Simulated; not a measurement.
**FeMo2: magnetic order and moments**

The task here is to estimate one member of a computed series from the others.

Computed with an electronic-structure code (DFT PBE, scalar-relativistic, plane waves, PAW, unless a step's input says otherwise).

1 further run of the same task is left out (it didn't finish).

## The structure to begin with

It takes space group Fmmm (No. 69, orthorhombic). Conventional cell: a = 3.161 Å, b = 4.288 Å, c = 12.884 Å, α = 90.00°, β = 90.00°, γ = 90.00°. Around Fe (site symmetry mmm) lie 8 Mo at 2.61 to 2.99 Å and 4 Fe at 2.66 Å. Mo (site symmetry mm2) has 4 Fe at 2.61 to 2.99 Å and 6 Mo at 2.66 to 2.78 Å as nearest neighbours.

Coordinates:

```cif
data_structure
_symmetry_space_group_name_H-M 'P 1'
_symmetry_Int_Tables_number 1
_cell_length_a 6.7893
_cell_length_b 6.6329
_cell_length_c 2.6638
_cell_angle_alpha 81.871
_cell_angle_beta 75.274
_cell_angle_gamma 22.855
_cell_volume 43.66
loop_
_atom_site_label
_atom_site_type_symbol
_atom_site_fract_x
_atom_site_fract_y
_atom_site_fract_z
_atom_site_occupancy
Fe1 Fe 0.00000 0.00000 0.00000 1
Mo1 Mo 0.33863 0.33863 0.66137 1
Mo2 Mo 0.66137 0.66137 0.33863 1
```

Source of the structure: the Materials Project (structure only). It is taken as it stands there.

The first run:

input.yaml

```yaml
crystal:
  lattice:
    - [0.0, 2.144119, 6.441864]
    - [1.580612, 0.0, 6.441864]
    - [1.580612, 2.144119, 0.0]
  atoms:
    - { symbol: Fe, position: [0.0, 0.0, 0.0], spin: 4.0 }
    - { symbol: Mo, position: [0.338631, 0.338631, 0.661369] }
    - { symbol: Mo, position: [0.661369, 0.661369, 0.338631] }
basis:
  ecutwfc: 420
kpoints:
  mp_grid: { grid: [8, 8, 8] }
hamiltonian:
  xc: pbe
scf:
  occupations: { method: gaussian, width: 0.1 }
output:
  forces: true
  stress: true
  eigenvalues: true
  populations: true
magnetization:
  spin_polarized: true
```

On the command line:

```
dft run input.yaml --threads 1 --pin off --max-ram 2560MiB --backend cpu --events-out ev --progress --plain --runs-dir out
```

Among the steps run: Probe: one point at the start; The base run, for reference; Magnetic start: no spin polarisation; Magnetic start: ferromagnetic; Start: large parallel starting moments; Magnetic start: antiferromagnetic, doubled cell, propagation vector (0, 1/2, 1/2); Magnetic start: antiferromagnetic, doubled cell, propagation vector (1/2, 0, 1/2); Start: small parallel starting moments.

One table of the session follows, with a row left open; its other results are not shown here.

It belongs to the step «The magnetic starts in order of energy». 

| start | energy above the lowest (meV/atom) | pressure (GPa) |
| --- | --- | --- |
| ferromagnetic | 0.00 | -2.2 |
| large parallel starting moments | 0.00 | -2.2 |
| small parallel starting moments | 0.00 | -2.2 |
| antiferromagnetic, doubled cell, propagation vector (0, 1/2, 1/2) | ? | ? |
| antiferromagnetic, doubled cell, propagation vector (1/2, 0, 1/2) | 85.7 | -2.2 |
| no spin | 154 | -7.3 |

Q: Estimate the row for antiferromagnetic, doubled cell, propagation vector (0, 1/2, 1/2) from the others.

The run gave: energy above the lowest (meV/atom): 73.0; pressure (GPa): -1.9. In the column «energy above the lowest (meV/atom)» it lies between small parallel starting moments (0.00) and antiferromagnetic, doubled cell, propagation vector (1/2, 0, 1/2) (85.7).

Cost: 8 of the runs behind this (PBE single point; inputs of 3 to 6 atoms) took 22 s to 4.2 min of wall time each (median 3.1 min), on one thread of Arm Neoverse V1. The hosts were shared with other jobs. The program was a development build.
